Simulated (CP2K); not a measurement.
# GFN1-xTB run of CH2BNO (SMILES OC1=NB1)

Aim: the energy difference between two shapes of CH2BNO at GFN1-xTB, from 2 runs. 

The calculation is run with CP2K 2026.2.

1 further run of the same task is left out (set aside as unsound or not needed).

## Step 1: The molecule

The species is CH2BNO (6 atoms), meant as a singlet with charge 0. As SMILES, `OC1=NB1`. The shape is that of a GFN2-xTB optimisation. This is one conformer, not always the lowest.

Bond lengths: O1–C2 1.301 Å, C2–N3 1.317 Å, C2–B4 1.460 Å, N3–B4 1.435 Å, O1–H5 0.973 Å, B4–H6 1.146 Å. Angles: O1–C2–N3 134.2°, O1–C2–B4 163.9°, N3–C2–B4 61.9°, C2–N3–B4 63.9°, C2–B4–N3 54.1°, C2–O1–H5 111.3°, C2–B4–H6 158.4°, N3–B4–H6 147.4°.

## Step 2: A single-point energy at GFN1-xTB

molecule.pdb

```
HETATM    1 O    MOL A   1       0.720   0.553  -1.294  1.00  0.00           O
HETATM    2 C    MOL A   1       0.145   0.134  -0.205  1.00  0.00           C
HETATM    3 N    MOL A   1      -0.627  -0.892   0.089  1.00  0.00           N
HETATM    4 B    MOL A   1      -0.317  -0.005   1.173  1.00  0.00           B
HETATM    5 H    MOL A   1       0.524  -0.033  -2.046  1.00  0.00           H
HETATM    6 H    MOL A   1      -0.444   0.243   2.285  1.00  0.00           H
END
```

job.inp

```
&GLOBAL
  PROJECT job
  RUN_TYPE ENERGY
  PRINT_LEVEL MEDIUM
&END
&FORCE_EVAL
  METHOD QS
  &DFT
    CHARGE 0
    MULTIPLICITY 1
    &QS
      METHOD XTB
      EPS_DEFAULT 1.0E-10
      &XTB
        GFN_TYPE 1
        CHECK_ATOMIC_CHARGES F
      &END
    &END
    &POISSON
      PERIODIC NONE
      POISSON_SOLVER ANALYTIC
    &END
    # self-consistent field
    &SCF
      SCF_GUESS ATOMIC
      EPS_SCF 1.0E-06
      MAX_SCF 40
      &OT ON
        MINIMIZER CG
        PRECONDITIONER FULL_ALL
      &END
      &OUTER_SCF
        EPS_SCF 1.0E-06
        MAX_SCF 8
      &END
    &END
    # extra output
    &PRINT
      &MOMENTS
        PERIODIC F
        REFERENCE COM
        MAX_MOMENT 1
      &END
      &MO_CUBES
        NLUMO 3
        NHOMO -1
        WRITE_CUBE F
      &END
      &HIRSHFELD OFF
      &END
    &END
  &END
  &SUBSYS
    # box in angstrom
    &CELL
      ABC [angstrom] 11.3 11.4 14.3
      PERIODIC NONE
    &END
    &TOPOLOGY
      COORD_FILE_NAME molecule.pdb
      COORD_FILE_FORMAT PDB
      CONN_FILE_FORMAT OFF
      &CENTER_COORDINATES
      &END
    &END
  &END
&END
```

Started as:

```console
$ OMP_NUM_THREADS=1 cp2k.psmp -i job.inp > job.out 2>&1
```

The program printed:

```text
CP2K| version string:                                       CP2K version 2026.2
[...]
 GLOBAL| Method name                                                        CP2K
[...]
 GLOBAL| Run type                                                         ENERGY
[...]
                             - Atoms:                                          6
[...]
                             - Spherical basis functions:                     20
[...]
 Number of electrons:                                                         20
[...]
     1 OT CG       0.15E+00    0.0     0.20430454       -12.2086341223 -1.22E+01
[...]
    18 OT CG       0.10E+00    0.0     0.00000076       -12.4104769482 -1.15E-11
  *** SCF run converged in    18 steps ***
[...]
 TB_DIPOLE| Moment [Debye]          0.54820571       0.64488923      -0.42940028
 TB_DIPOLE| Derivative [a.u.]       0.00000000       0.00000000       0.00000000
[...]
 ENERGY| Total FORCE_EVAL ( QS ) energy [hartree]            -12.410476948200042
[...]
```

Run time: 0.83 s. Hardware: 1 thread of Arm Neoverse N1, shared host; peak memory 0.15 GiB.

## Step 3: The distorted shape, same level

molecule.pdb

```
HETATM    1 O    MOL A   1       0.768   0.608  -1.391  1.00  0.00           O
HETATM    2 C    MOL A   1       0.088   0.084  -0.230  1.00  0.00           C
HETATM    3 N    MOL A   1      -0.648  -0.844   0.224  1.00  0.00           N
HETATM    4 B    MOL A   1      -0.272  -0.012   1.246  1.00  0.00           B
HETATM    5 H    MOL A   1       0.435   0.033  -2.060  1.00  0.00           H
HETATM    6 H    MOL A   1      -0.486   0.264   2.304  1.00  0.00           H
END
```

run.inp

```
&global
 project run
 run_type ENERGY
 print_level MEDIUM
&end

&force_eval
 method QS
 &dft
  &qs
   method XTB
   eps_default 1.0E-10
   &xtb
    gfn_type 1
    check_atomic_charges F
   &end
  &end
  &poisson
   periodic NONE
   poisson_solver ANALYTIC
  &end
  &scf
   scf_guess ATOMIC
   eps_scf 1.0E-06
   max_scf 40
   &ot
    minimizer CG
    preconditioner FULL_ALL
   &end
   &outer_scf
    eps_scf 1.0E-06
    max_scf 8
   &end
  &end
  &print
   &moments
    periodic F
    reference COM
    max_moment 1
   &end
   &mo_cubes
    nlumo 3
    nhomo -1
    write_cube F
   &end
   &hirshfeld OFF
   &end
  &end
 &end
 &subsys
  &cell
   abc 11.4 11.5 14.4
   periodic NONE
  &end
  &topology
   coord_file_name molecule.pdb
   coord_file_format PDB
   conn_file_format OFF
   &center_coordinates
   &end
  &end
 &end
&end
```

Started as:

```console
$ OMP_NUM_THREADS=1 cp2k.psmp -i run.inp > run.out 2>&1
```

The program printed:

```text
CP2K| version string:                                       CP2K version 2026.2
[...]
 GLOBAL| Method name                                                        CP2K
[...]
 GLOBAL| Run type                                                         ENERGY
[...]
                             - Atoms:                                          6
[...]
                             - Spherical basis functions:                     20
[...]
 Number of electrons:                                                         20
[...]
     1 OT CG       0.15E+00    0.0     0.19131839       -12.1909172244 -1.22E+01
[...]
    18 OT CG       0.65E-01    0.0     0.00000083       -12.3769992535 -1.63E-11
  *** SCF run converged in    18 steps ***
[...]
 TB_DIPOLE| Moment [Debye]         -0.01847547       0.20740135       0.11101048
 TB_DIPOLE| Derivative [a.u.]       0.00000000       0.00000000       0.00000000
[...]
 ENERGY| Total FORCE_EVAL ( QS ) energy [hartree]            -12.376999253513562
[...]
```

Run time: 0.8 s. Hardware: 1 thread of Arm Neoverse N1, shared host; peak memory 0.15 GiB.

## Step 4: Summary of results

At GFN1-xTB:

| quantity | value |
| --- | --- |
| first shape: total energy | -12.41048 Eh |
| first shape: dipole moment (from atomic charges alone) | 0.95 D |
| first shape: HOMO energy | -10.88 eV |
| first shape: dispersion energy | -3.22 kJ/mol |
| distorted shape: total energy | -12.37700 Eh |
| distorted shape: dipole moment (from atomic charges alone) | 0.24 D |
| distorted shape: HOMO energy | -10.59 eV |
| distorted shape: dispersion energy | -3.19 kJ/mol |
| energy change with the atoms displaced | 0.911 eV |

**Reading.** With the atoms displaced the energy rises by 0.91 eV (21.0 kcal/mol). The first shape isn't relaxed at this level, so the change isn't measured from a minimum. The dipole (first shape) comes from point charges on the atoms alone, without atomic dipoles, so it is partial. The dipole (distorted shape) comes from point charges on the atoms alone, without atomic dipoles, so it is partial.
